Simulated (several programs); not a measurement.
**MgGeAs2 (ordering on zincblende) from semi-empirical methods to plane-wave DFT**

An ordered 4-atom cell of MgGeAs2 on the zincblende lattice (P-4m2), relaxed with r2SCAN in the unnamed code, was computed with several methods. It is tetragonal, P-4m2 (No. 115); a = 4.027 Å, c = 6.078 Å in the conventional setting, 24.64 Å³ an atom. Mg has 4 As at 2.58 Å; As has 2 Ge at 2.47 Å and 2 Mg at 2.58 Å; Ge has 4 As at 2.47 Å. The structure was generated, not taken from experiment, and needn't be the ground state; spin polarisation is off.

```cif
data_structure
_symmetry_space_group_name_H-M 'P-4m2'
_symmetry_Int_Tables_number 115
_cell_length_a 4.0271
_cell_length_b 4.0271
_cell_length_c 6.0779
_cell_angle_alpha 90.000
_cell_angle_beta 90.000
_cell_angle_gamma 90.000
_cell_volume 98.57
loop_
_atom_site_label
_atom_site_type_symbol
_atom_site_symmetry_multiplicity
_atom_site_Wyckoff_symbol
_atom_site_fract_x
_atom_site_fract_y
_atom_site_fract_z
_atom_site_occupancy
Mg1 Mg 1 a 0.00000 0.00000 0.00000 1
As1 As 2 g 0.00000 0.50000 0.26423 1
Ge1 Ge 1 c 0.50000 0.50000 0.50000 1
```

Gaps and times are for a single point on this cell; volume and bulk modulus come from each method's own relaxation or energy curve at fixed shape, which is too stiff where a cell has free coordinates or axes. Times are rough, from shared hosts (Arm Neoverse V2). A double dagger marks a value from a curve with shape and coordinates held. PM6 (MOPAC), PM7 (MOPAC), GFN1-xTB (tblite), GFN2-xTB (tblite) treat a cluster of cells at its zone centre, which samples few k points: where these miss a band edge, the gap comes out too large for that reason alone. Gaps from k meshes are read at a limited set of points (mesh, symmetry points, PBE's band edges), so each method's own least gap may be somewhat smaller. xTB and the PM methods were fitted mostly to molecules, and can miss a solid's gap by electronvolts. Minimal bases can be far off for gaps. Times of the plane-wave ladder aren't listed, since it ran on unlike processors and cards. d marks a direct gap, i an indirect one (no mark: not told apart), a dash a value that wasn't computed or didn't pass its checks.

```csv
method,kind,gap (eV),own volume (Å³/atom),bulk modulus (GPa),atoms computed,processor time
PBEsol,semilocal,–,24.60,–,4,–
light PBE (260 eV and a coarse mesh),light plane-wave,overlap 0.12,–,–,4,1.5 s
GFN1-xTB (tblite),tight binding,0,23.14‡,53‡,cluster,–
PBE/SZV (CP2K),small basis,0,–,–,4,–
GFN2-xTB (tblite),tight binding,0.11,–,–,cluster,–
PBE/DZVP (CP2K),small basis,overlap 0.13,–,–,4,–
PBE,semilocal,overlap 0.13,25.56,52‡,4,–
PBE/single zeta (GPAW),small basis,overlap 0.16,–,–,4,–
PM6 (MOPAC),semi-empirical,1.84,–,–,cluster,–
PM7 (MOPAC),semi-empirical,3.51,–,–,cluster,–
LDA,semilocal,overlap 0.13,23.90,–,4,–
r2SCAN,semilocal,0,24.64,58‡,4,–
PBE+SOC,semilocal,overlap 0.12,–,–,4,–
PBE0,hybrid,0.91 d,–,–,4,–
HSE06,hybrid,0.28 d,24.72,–,4,–
```

Against HSE06 (0.28 eV) and with closed or daggered gaps left aside, the nearest gap at the points sampled is that of GFN2-xTB (tblite) (-0.17 eV) and the farthest that of PM7 (MOPAC) (+3.23 eV). HSE06 is only a yardstick of convenience, and nearness to it can be luck.

Volumes against r2SCAN's: PBEsol -0.2 %, PBE +3.7 %, LDA -3.0 %, HSE06 +0.3 %.

With PBE and r2SCAN the bands overlap or touch, or nearly. Semilocal functionals can close a real gap, so this doesn't show a metal; small gaps of other methods may in turn close between the points read or with spin-orbit coupling, and the solid may be a semimetal.

Only the rows marked +SOC include spin-orbit coupling.
